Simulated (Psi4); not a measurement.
**MP2/aug-cc-pVDZ run of [BF4]− (tetrafluoroborate)**

What is the energy change on altering one bond length of [BF4]− (tetrafluoroborate) at MP2/aug-cc-pVDZ? 

The results are computed with Psi4 1.11.

1 further run of the same task is left out (set aside as unsound or not needed).

## 1. The molecule

[BF4]−: 5 atoms, total charge -1, spin state singlet. As SMILES, `F[B-](F)(F)F`. The shape is that of a PBE0-D4/def2-TZVPD optimisation.

Bond lengths: F1–B2 1.406 Å, B2–F3 1.406 Å, B2–F4 1.406 Å, B2–F5 1.406 Å. Angles: F1–B2–F3 109.5°, F1–B2–F4 109.5°, F1–B2–F5 109.5°, F3–B2–F4 109.5°, F3–B2–F5 109.5°, F4–B2–F5 109.5°.

## 2. A single-point energy at MP2/aug-cc-pVDZ

File bf4.xyz:

```xyz
5
BF4
F     -0.057100    -0.040200     1.404000
B      0.000000     0.000000     0.000100
F      0.948900    -0.931000    -0.457200
F     -1.262500    -0.319100    -0.529700
F      0.370700     1.290300    -0.417200
```

File calc.py:

```python
import psi4

psi4.set_memory(2200000000)
psi4.set_num_threads(1)
psi4.set_output_file('output.dat', False)

with open('bf4.xyz') as f:
    atoms = ''.join(f.readlines()[2:])
mol = psi4.geometry('-1 1\n' + atoms + 'symmetry c1')

options = {'basis': 'aug-cc-pVDZ', 'puream': True, 'e_convergence': 1e-09, 'd_convergence': 1e-08, 'scf_type': 'pk', 'num_frozen_docc': 5, 'mp2_type': 'conv'}
psi4.set_options(options)

e, wfn = psi4.energy('mp2', molecule=mol, return_wfn=True)
print(f'mp2 energy: {e:.10f} Eh')
for k, v in sorted(psi4.core.scalar_variables().items()):
    print(f'{k:45s} {v:18.10f}')
```

Started as:

```bash
$ python calc.py
```

output.dat:

```text
[...]
  Running in c1 symmetry.
[...]
  Nuclear repulsion =  179.786669064899513
[...]
  Multiplicity = 1
[...]
  Nalpha       = 21
  Nbeta        = 21
[...]
    Number of basis functions: 115
[...]
   @RHF iter   1:  -422.66303430472584   -1.39981e+00   5.21521e-03 ADIIS/DIIS
[...]
   @RHF iter  10:  -422.78267935232270   -1.25056e-12   1.33747e-09 DIIS
[...]
    Orbital Energies [Eh]
    ---------------------
    Doubly Occupied:
       1A    -26.063010     2A    -26.062956     3A    -26.062953
       4A    -26.062937     5A     -7.529422     6A     -1.407713
       7A     -1.347239     8A     -1.347168     9A     -1.347158
      10A     -0.599393    11A     -0.525750    12A     -0.525725
      13A     -0.525722    14A     -0.443115    15A     -0.443112
      16A     -0.405495    17A     -0.405466    18A     -0.405463
      19A     -0.380631    20A     -0.380630    21A     -0.380605
[...]
  @RHF Final Energy:  -422.78267935232270
   => Energetics <=
    Nuclear Repulsion Energy =            179.7866690648995132
    One-Electron Energy =                -959.8353709051833675
    Two-Electron Energy =                 357.2660224879612088
    Total Energy =                       -422.7826793523227025
[...]
 Multipole Moments:
 ------------------------------------------------------------------------------------
     Multipole            Electronic (a.u.)      Nuclear  (a.u.)        Total (a.u.)
 ------------------------------------------------------------------------------------
 L = 1.  Multiply by 2.5417464519 to convert [e a0] to [Debye]
 Dipole X            :          0.0000234           -0.0000000            0.0000234
 Dipole Y            :         -0.0000468            0.0000000           -0.0000468
 Dipole Z            :          0.0005969           -0.0000444            0.0005525
 Magnitude           :                                                    0.0005549
[...]
	SCS-MP2 Total Energy (a.u.)        :  -423.66085389560766
	SOS-MP2 Total Energy (a.u.)        :  -423.64174350548217
	SCSN-MP2 Total Energy (a.u.)       :  -423.23249442208362
[...]
	SOS-PI-MP2 Total Energy (a.u.)     :  -423.70782536341750
[...]
	MP2 Total Energy (a.u.)            :  -423.69907467585847
[...]
```

Standard output:

```text
mp2 energy: -423.6990746759 Eh
CURRENT CORRELATION ENERGY                         -0.9163953235
CURRENT ENERGY                                   -423.6990746759
CURRENT REFERENCE ENERGY                         -422.7826793523
DD SOLVATION ENERGY                                 0.0000000000
HF KINETIC ENERGY                                 422.5065545660
HF POTENTIAL ENERGY                              -845.2892339184
HF TOTAL ENERGY                                  -422.7826793523
HF VIRIAL RATIO                                     2.0006535397
MP2 CORRELATION ENERGY                             -0.9163953235
MP2 DOUBLES ENERGY                                 -0.9163953235
MP2 OPPOSITE-SPIN CORRELATION ENERGY               -0.6608185794
MP2 SAME-SPIN CORRELATION ENERGY                   -0.2555767442
MP2 SINGLES ENERGY                                  0.0000000000
MP2 TOTAL ENERGY                                 -423.6990746759
NUCLEAR REPULSION ENERGY                          179.7866690649
ONE-ELECTRON ENERGY                              -959.8353709052
PCM POLARIZATION ENERGY                             0.0000000000
PE ENERGY                                           0.0000000000
SCF ITERATION ENERGY                             -422.7826793523
SCF ITERATIONS                                     10.0000000000
SCF TOTAL ENERGY                                 -422.7826793523
SCS(N)-MP2 CORRELATION ENERGY                      -0.4498150698
SCS(N)-MP2 TOTAL ENERGY                          -423.2324944221
SCS-MP2 CORRELATION ENERGY                         -0.8781745433
SCS-MP2 TOTAL ENERGY                             -423.6608538956
SCS-MP2-VDW CORRELATION ENERGY                     -0.9736361537
SCS-MP2-VDW TOTAL ENERGY                         -423.7563155060
SOS-MP2 CORRELATION ENERGY                         -0.8590641532
SOS-MP2 TOTAL ENERGY                             -423.6417435055
SOS-PI-MP2 CORRELATION ENERGY                      -0.9251460111
SOS-PI-MP2 TOTAL ENERGY                          -423.7078253634
TWO-ELECTRON ENERGY                               357.2660224880
```

Wall time 8.4 s (1 thread of Intel Xeon 6975P-C (Granite Rapids), shared host); peak memory 0.92 GiB.

## 3. The distorted shape

File bf4.json:

```json
{
  "schema_name": "qcschema_input",
  "schema_version": 1,
  "molecule": {
    "schema_name": "qcschema_molecule",
    "schema_version": 2,
    "symbols": ["F", "B", "F", "F", "F"],
    "geometry": [-0.16185882, -0.11395238, 3.97975566, 0.0, 0.0, 0.00018897, 1.79316112, -1.75933502, -0.86398278, -2.38577923, -0.60301161, -1.00098793, 0.70052147, 2.43831362, -0.78839374],
    "molecular_charge": -1,
    "molecular_multiplicity": 1,
    "fix_symmetry": "c1"
  },
  "driver": "energy",
  "model": {
    "method": "mp2",
    "basis": "aug-cc-pVDZ"
  },
  "keywords": {
    "puream": true,
    "e_convergence": 1e-09,
    "d_convergence": 1e-08,
    "scf_type": "pk",
    "num_frozen_docc": 5,
    "mp2_type": "conv"
  }
}
```

Started as:

```bash
$ psi4 --qcschema bf4.json -n 1 --memory 2200MB
```

stdout:

```text
[...]
  Running in c1 symmetry.
[...]
  Nuclear repulsion =  162.495189977687630
[...]
  Multiplicity = 1
[...]
  Nalpha       = 21
  Nbeta        = 21
[...]
    Number of basis functions: 115
[...]
   @RHF iter   1:  -422.53608105690313   -1.71247e+00   5.79188e-03 ADIIS/DIIS
[...]
   @RHF iter  11:  -422.69448707847761   -6.30962e-12   2.95549e-09 DIIS
[...]
    Orbital Energies [Eh]
    ---------------------
    Doubly Occupied:
       1A    -26.126397     2A    -26.126392     3A    -26.126375
       4A    -25.986102     5A     -7.632429     6A     -1.449924
       7A     -1.402991     8A     -1.402980     9A     -1.216868
      10A     -0.638803    11A     -0.565618    12A     -0.565616
      13A     -0.523859    14A     -0.478524    15A     -0.478520
      16A     -0.450094    17A     -0.450090    18A     -0.436587
      19A     -0.315758    20A     -0.315758    21A     -0.313006
[...]
  @RHF Final Energy:  -422.69448707847761
   => Energetics <=
    Nuclear Repulsion Energy =            162.4951899776876303
    One-Electron Energy =                -924.3739754908367559
    Two-Electron Energy =                 339.1842984346714616
    Total Energy =                       -422.6944870784776072
[...]
 Multipole Moments:
 ------------------------------------------------------------------------------------
     Multipole            Electronic (a.u.)      Nuclear  (a.u.)        Total (a.u.)
 ------------------------------------------------------------------------------------
 L = 1.  Multiply by 2.5417464519 to convert [e a0] to [Debye]
 Dipole X            :          0.0612857           -0.0025375            0.0587482
 Dipole Y            :          0.0430778           -0.0017864            0.0412913
 Dipole Z            :         -1.5056153            0.0623444           -1.4432709
 Magnitude           :                                                    1.4450561
[...]
	SCS-MP2 Total Energy (a.u.)        :  -423.59025616159158
	SOS-MP2 Total Energy (a.u.)        :  -423.50368799409182
	SCSN-MP2 Total Energy (a.u.)       :  -423.15156700287611
[...]
	SOS-PI-MP2 Total Energy (a.u.)     :  -423.63855481336083
[...]
	MP2 Total Energy (a.u.)            :  -423.62852567732193
[...]
```

The result, in JSON:

```text
{
 "driver": "energy",
 "model": {
  "method": "mp2",
  "basis": "aug-cc-pVDZ"
 },
 "success": true,
 "return_result": -423.62852567732193,
 "properties": {
  "calcinfo_nbasis": 115,
  "calcinfo_nmo": 115,
  "calcinfo_nalpha": 21,
  "calcinfo_nbeta": 21,
  "calcinfo_natom": 5,
  "nuclear_repulsion_energy": 162.49518997768763,
  "return_energy": -423.62852567732193,
  "scf_one_electron_energy": -924.3739754908368,
  "scf_two_electron_energy": 339.18429843467146,
  "scf_dipole_moment": [0.05874822913832378, 0.041291325905830914, -1.443270894770754],
  "scf_total_energy": -422.6944870784776,
  "scf_iterations": 11,
  "mp2_same_spin_correlation_energy": -0.25970450249915006,
  "mp2_opposite_spin_correlation_energy": -0.6743340963451728,
  "mp2_singles_energy": 0.0,
  "mp2_doubles_energy": -0.9340385988443228,
  "mp2_correlation_energy": -0.9340385988443245,
  "mp2_total_energy": -423.62852567732193
 }
}
```

Run time: 8.4 s. Hardware: 1 thread of Intel Xeon 6975P-C (Granite Rapids), shared host; peak memory 0.92 GiB.

## 4. Results

At MP2/aug-cc-pVDZ, 5 core orbitals frozen:

| quantity | value |
| --- | --- |
| first shape: total energy | -423.69907 Eh |
| first shape: HOMO energy (Hartree–Fock orbitals) | -10.36 eV |
| first shape: LUMO energy (Hartree–Fock orbitals) | 4.99 eV |
| first shape: HOMO–LUMO gap (to an unbound level, set by the basis) | 15.35 eV |
| first shape: correlation energy (5 core orbitals frozen) | -916.4 mEh |
| distorted shape: total energy | -423.62853 Eh |
| distorted shape: HOMO energy (Hartree–Fock orbitals) | -8.52 eV |
| distorted shape: LUMO energy (Hartree–Fock orbitals) | 4.90 eV |
| distorted shape: HOMO–LUMO gap (to an unbound level, set by the basis) | 13.41 eV |
| distorted shape: correlation energy (5 core orbitals frozen) | -934.0 mEh |
| energy change with the F1–B2 bond stretched from 1.406 to 2.108 Å | 1.920 eV |

**Reading.** With the F1–B2 bond stretched from 1.406 to 2.108 Å the energy rises by 1.92 eV (44 kcal/mol). The first shape isn't relaxed at this level, so the change isn't measured from a minimum.
